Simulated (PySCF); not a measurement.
**CrO3 (chromic anhydride) at TPSS/def2-SVP**

What is the energy change on altering one bond length of CrO3 (chromic anhydride) at TPSS/def2-SVP? The job is set up through a Python script.

Program for the calculation: PySCF 2.14.0.

1 further run of the same task is left out (set aside as unsound or not needed).

## 1. The molecule

CrO3 has 4 atoms, charge 0, and is taken as a singlet. As SMILES, `[O]=[Cr](=[O])=[O]`. The coordinates come from a PBE0-D4/def2-TZVP relaxation.

Bond lengths: O1–Cr2 1.563 Å, Cr2–O3 1.563 Å, Cr2–O4 1.563 Å. Angles: O1–Cr2–O3 115.3°, O1–Cr2–O4 115.3°, O3–Cr2–O4 115.3°.

## 2. The energy at TPSS/def2-SVP

File geometry.xyz:

```xyz
4
CrO3
O     -1.163680    -0.584640     0.796540
Cr     0.035750     0.194420     0.166920
O      1.408990    -0.550380     0.205610
O     -0.281060     0.940610    -1.169070
```

File run.py:

```python
# chromic anhydride
from pyscf import gto, dft

mol = gto.M(
    atom='geometry.xyz',
    max_memory=1860,
    basis='def2-svp',
    verbose=3,
)

mf = dft.RKS(mol, xc='tpss')
mf.grids.level = 5
mf.conv_tol = 1e-10
mf.kernel()
if not mf.converged:
    mf = mf.newton().run(mf.mo_coeff, mf.mo_occ)

energy = mf.e_tot
print('E = %.10f Eh' % energy)
```

Started as:

```sh
$ OMP_NUM_THREADS=1 python run.py
```

Output:

```text
converged SCF energy = -1269.93445278228
E = -1269.9344527823 Eh
```

Run time: 31 s. Hardware: 1 thread of Arm Neoverse V2, shared host; peak memory 0.41 GiB.

## 3. The distorted shape at the same level

File mol.xyz:

```xyz
4
CrO3
O     -1.343603    -0.701504     0.890987
Cr     0.035750     0.194420     0.166920
O      1.408990    -0.550380     0.205610
O     -0.281060     0.940610    -1.169070
```

File input.py:

```python
from pyscf import gto, dft

mol = gto.M(
    atom='mol.xyz',
    max_memory=1860,
    basis='def2-svp',
    verbose=3,
)

mf = dft.RKS(mol)
mf.xc = 'tpss'
mf.conv_tol = 1e-10
mf.grids.level = 5
mf.kernel()
if not mf.converged:
    mf = mf.newton().run(mf.mo_coeff, mf.mo_occ)

e_final = mf.e_tot
print('E(%s) = %.9f' % ('TPSS', e_final))
```

Started as:

```sh
$ OMP_NUM_THREADS=1 python input.py
```

Output:

```text
converged SCF energy = -1269.906712511
E(TPSS) = -1269.906712511
```

Wall time 44 s (1 thread of Arm Neoverse V2, shared host); peak memory 0.41 GiB.

## 4. Outcome

At TPSS/def2-SVP:

| quantity | value |
| --- | --- |
| first shape: total energy | -1269.93445 Eh |
| first shape: dipole moment | 2.74 D |
| first shape: HOMO energy | -7.60 eV |
| first shape: LUMO energy | -5.87 eV |
| first shape: HOMO–LUMO gap | 1.73 eV |
| distorted shape: total energy | -1269.90671 Eh |
| distorted shape: dipole moment | 2.97 D |
| distorted shape: HOMO energy | -7.19 eV |
| distorted shape: LUMO energy | -6.18 eV |
| distorted shape: HOMO–LUMO gap | 1.01 eV |
| energy change with the O1–Cr2 bond stretched from 1.563 to 1.797 Å | 0.755 eV |

What this shows: With the O1–Cr2 bond stretched from 1.563 to 1.797 Å the energy rises by 0.75 eV (72.8 kJ/mol). The first shape isn't relaxed at this level, so the change isn't measured from a minimum. Mulliken charges (first shape) run from -0.35 on O1 to +1.06 on Cr2. Mulliken charges (distorted shape) run from -0.36 on O1 to +1.02 on Cr2; they depend strongly on the basis.
